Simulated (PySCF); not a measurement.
# 1-bromo-1-cyclohexene: runs on many settings, part 2 of 2

PySCF 2.14.0. Atoms count from 0. The steps go on from the part before.

## Step 4: Shielding tensors: PBE0/cc-pVDZ in benzene

The job: settings as JSON, then the geometry in Å.

```
{"job": {"kind": "nmr", "xc": "PBE0", "basis": "cc-pVDZ", "solvent": "benzene", "pop": false, "grid": 4}, "charge": 0, "multiplicity": 1}
Br     3.089702     1.281665    -0.515603
C      1.304796     0.630053    -0.235057
C      0.293133     1.479214    -0.187277
C     -1.117162     1.030346     0.044498
C     -1.173540    -0.397191     0.583029
C     -0.253053    -1.297322    -0.234522
C      1.198064    -0.849657    -0.066996
H      0.448461     2.538773    -0.329546
H     -1.603584     1.719284     0.739267
H     -1.660683     1.094305    -0.904452
H     -0.851701    -0.406304     1.626668
H     -2.199522    -0.767002     0.543741
H     -0.354054    -2.336865     0.081102
H     -0.532822    -1.234660    -1.288324
H      1.837652    -1.353423    -0.795918
H      1.566714    -1.122273     0.927979
```

Method: GIAO PBE0/cc-pVDZ NMR shielding, non-relativistic, IEF-PCM benzene.

Output:

```text
coarse grid: 60664 points
cycle   1  E = -2807.5780230492  dE = -1.131e-01  |g| = 3.486e-01  |ddm| = 7.273e+00
cycle   2  E = -2807.5650065257  dE =  1.302e-02  |g| = 4.278e-01  |ddm| = 1.411e+00
cycle   3  E = -2807.6112085315  dE = -4.620e-02  |g| = 6.689e-02  |ddm| = 7.204e-01
cycle   4  E = -2807.6121129934  dE = -9.045e-04  |g| = 3.456e-02  |ddm| = 1.583e-01
cycle   5  E = -2807.6124075006  dE = -2.945e-04  |g| = 7.259e-03  |ddm| = 5.769e-02
cycle   6  E = -2807.6124205632  dE = -1.306e-05  |g| = 1.789e-03  |ddm| = 1.775e-02
cycle   7  E = -2807.6124213083  dE = -7.451e-07  |g| = 5.248e-04  |ddm| = 4.063e-03
final grid: 343208 points
cycle   8  E = -2807.6124600333  dE =  1.561e-08  |g| = 6.894e-04  |ddm| = 3.194e-03
cycle   9  E = -2807.6124599305  dE =  1.028e-07  |g| = 9.184e-04  |ddm| = 2.759e-03
cycle  10  E = -2807.6124601663  dE = -2.358e-07  |g| = 4.984e-05  |ddm| = 1.587e-03
cycle  11  E = -2807.6124601669  dE = -6.130e-10  |g| = 1.140e-05  |ddm| = 9.318e-05
converged SCF energy = -2807.6124601669

GIAO shielding tensors (ppm)
atom      isotropic    diamagn.    paramagn.     s11        s22        s33       span
  0 Br    2117.468    3119.632   -1002.164   1641.748   1755.681   2954.975   1313.227
  1 C       58.237     253.358    -195.121    -23.563     89.464    108.809    132.373
  2 C       68.046     252.740    -184.694    -27.664     76.832    154.971    182.635
  3 C      167.510     247.538     -80.028    161.172    166.744    174.613     13.441
  4 C      173.769     246.654     -72.885    168.303    175.349    177.655      9.352
  5 C      170.366     246.631     -76.266    167.145    169.460    174.492      7.346
  6 C      160.662     247.023     -86.361    146.948    154.353    180.685     33.738
  7 H       25.640      30.152      -4.513     21.994     24.446     30.479      8.484
  8 H       29.513      29.106       0.407     24.967     27.723     35.849     10.883
  9 H       29.418      30.175      -0.757     25.534     27.388     35.332      9.799
 10 H       30.306      31.886      -1.580     26.824     28.087     36.006      9.181
 11 H       30.014      29.655       0.359     25.379     27.955     36.707     11.328
 12 H       29.884      29.617       0.266     24.966     28.161     36.525     11.559
 13 H       30.077      31.888      -1.810     26.292     28.493     35.447      9.155
 14 H       29.488      28.914       0.574     23.956     30.941     33.567      9.611
 15 H       29.212      29.852      -0.640     24.882     29.088     33.666      8.784
```

Wall time 34 s (1 thread of Arm Neoverse V1, shared host); peak memory 0.86 GiB.

In short: σ C1 58.2, C2 68.0, C6 160.7, C3 167.5, H7 25.64, H14 29.35 ppm (means over like atoms).

## Step 5: Shielding tensors: mPW1PW91/pcSseg-1

Same as in step 4 but for these lines:

```diff
@@ -1,2 +1,2 @@
-{"job": {"kind": "nmr", "xc": "PBE0", "basis": "cc-pVDZ", "solvent": "benzene", "pop": false, "grid": 4}, "charge": 0, "multiplicity": 1}
+{"job": {"kind": "nmr", "xc": "mPW1PW91", "basis": "pcSseg-1", "pop": false, "scf": {"guess": "huckel"}}, "charge": 0, "multiplicity": 1}
 Br     3.089702     1.281665    -0.515603
```

With the program's defaults for keys left out, this is: GIAO mPW1PW91/pcSseg-1 NMR shielding, non-relativistic, gas phase.

Output:

```text
final grid: 128672 points
cycle   1  E = -2799.8029499024  dE =  5.030e+00  |g| = 5.302e+00  |ddm| = 8.437e+00
cycle   2  E = -2727.0705544472  dE =  7.273e+01  |g| = 1.144e+01  |ddm| = 3.248e+01
cycle   3  E = -2795.5362416723  dE = -6.847e+01  |g| = 4.278e+00  |ddm| = 3.906e+01
cycle   4  E = -2763.8623446135  dE =  3.167e+01  |g| = 1.004e+01  |ddm| = 2.997e+01
cycle   5  E = -2804.0750473303  dE = -4.021e+01  |g| = 3.171e+00  |ddm| = 1.573e+01
cycle   6  E = -2807.7038485848  dE = -3.629e+00  |g| = 9.480e-01  |ddm| = 4.744e+00
cycle   7  E = -2807.9551645956  dE = -2.513e-01  |g| = 5.766e-01  |ddm| = 1.808e+00
cycle   8  E = -2808.0311359600  dE = -7.597e-02  |g| = 1.908e-01  |ddm| = 5.933e-01
cycle   9  E = -2808.0359082892  dE = -4.772e-03  |g| = 1.152e-01  |ddm| = 2.524e-01
cycle  10  E = -2808.0392654756  dE = -3.357e-03  |g| = 4.487e-02  |ddm| = 1.180e-01
cycle  11  E = -2808.0399267149  dE = -6.612e-04  |g| = 7.321e-03  |ddm| = 8.114e-02
cycle  12  E = -2808.0399425092  dE = -1.579e-05  |g| = 2.705e-03  |ddm| = 1.691e-02
cycle  13  E = -2808.0399441865  dE = -1.677e-06  |g| = 3.974e-04  |ddm| = 3.476e-03
cycle  14  E = -2808.0399442260  dE = -3.944e-08  |g| = 1.775e-04  |ddm| = 6.139e-04
cycle  15  E = -2808.0399442332  dE = -7.193e-09  |g| = 4.436e-05  |ddm| = 1.866e-04
cycle  16  E = -2808.0399442336  dE = -4.575e-10  |g| = 1.367e-05  |ddm| = 5.037e-05
converged SCF energy = -2808.0399442336

GIAO shielding tensors (ppm)
atom      isotropic    diamagn.    paramagn.     s11        s22        s33       span
  0 Br    1959.380    3121.425   -1162.045   1417.411   1534.837   2925.892   1508.482
  1 C       39.942     254.756    -214.814    -54.327     75.188     98.965    153.292
  2 C       48.683     251.899    -203.216    -55.829     61.678    140.202    196.031
  3 C      154.228     247.141     -92.912    146.431    155.675    160.578     14.147
  4 C      160.847     247.041     -86.194    155.005    162.209    165.326     10.321
  5 C      157.662     247.145     -89.483    155.221    156.453    161.313      6.092
  6 C      146.977     245.250     -98.273    133.331    141.276    166.324     32.993
  7 H       25.530      30.258      -4.727     21.682     24.617     30.292      8.610
  8 H       29.521      29.156       0.366     24.899     27.574     36.091     11.192
  9 H       29.426      29.533      -0.107     25.523     27.279     35.477      9.954
 10 H       30.359      30.677      -0.318     26.879     28.104     36.093      9.214
 11 H       30.055      29.715       0.340     25.291     27.816     37.059     11.767
 12 H       29.946      29.664       0.282     24.904     28.088     36.846     11.942
 13 H       30.153      30.694      -0.541     26.305     28.557     35.598      9.292
 14 H       29.446      28.769       0.678     23.803     30.833     33.704      9.901
 15 H       29.215      28.920       0.295     24.893     28.994     33.759      8.866
```

It took 31 s on 1 thread of Arm Neoverse V1, shared host; peak memory 0.99 GiB.

This run: δ C1 146.1, C2 137.4, C6 39.1, C3 31.8, H7 6.24, H14 2.44 ppm (means over like atoms).

## Step 6: Comparing the runs: NMR shifts

Isotropic shieldings (ppm) of some atoms, chosen among heavy atoms and hydrogens apart, means over like atoms, with basis size and wall time:

```
                           run    C1    C2     C6     C3    H14    H12   Br0  functions  time
BHandHLYP/pcSseg-1 in methanol  41.0  43.7  148.2  156.2  29.47  30.13  2090        188  27 s
       PBE0/cc-pVDZ in benzene  58.2  68.0  160.7  167.5  29.35  29.98  2117        156  34 s
             mPW1PW91/pcSseg-1  39.9  48.7  147.0  154.2  29.33  30.05  1959        188  31 s
```

## Step 7: What came out

What follows sums up all 2 parts.

| quantity | value |
| --- | --- |
| 13C shifts against TMS (BHandHLYP/pcSseg-1, methanol) | 146.5, 143.7, 39.3, 31.3, 28.6, 25.6 ppm |
| 1H shifts against TMS (BHandHLYP/pcSseg-1, methanol, means over atoms taken as alike) | 6.37, 2.40, 2.31, 1.74, 1.59 ppm |
| shieldings of Br (BHandHLYP/pcSseg-1, methanol) | Br0 2089.6 ppm |
| largest coupling of the table (revPBE/pcSseg-0) | 1J(C,H) C2–H7, 174.9 Hz |
| range of the shielding of Br0 | 1959 to 2117 ppm |

Single values in the summary come from the first sound run of each kind (BHandHLYP/pcSseg-1; revPBE/pcSseg-0), which need not be the best level. C1 stands next to heavy halogen, whose spin-orbit shielding this run leaves out, so the computed shift lies too far downfield, most of all for carbon beside Br or I. The most deshielded hydrogen is H7 (hydrogen on an alkene CH), at 6.37 ppm: a vinylic proton, deshielded by the sp2 carbon and the C=C anisotropy. At BHandHLYP/pcSseg-1: Shielding is most anisotropic at Br0 (span 1430 ppm, paramagnetic term -1033 ppm). Of the pairs tabulated at revPBE/pcSseg-0, C2–H7 couples most strongly (174.9 Hz; Fermi contact 173.1 Hz). Couplings across rotatable bonds belong to this one conformer; where others are populated, the observed values are averages. In ppm, Br0 moves most: its shielding spreads over 158 ppm, from 1959 (mPW1PW91/pcSseg-1) to 2117 (PBE0/cc-pVDZ in benzene). Spin-orbit coupling is left out, which matters for shieldings and couplings at and beside the heavy atoms. Couplings from bases without tight functions are rough.
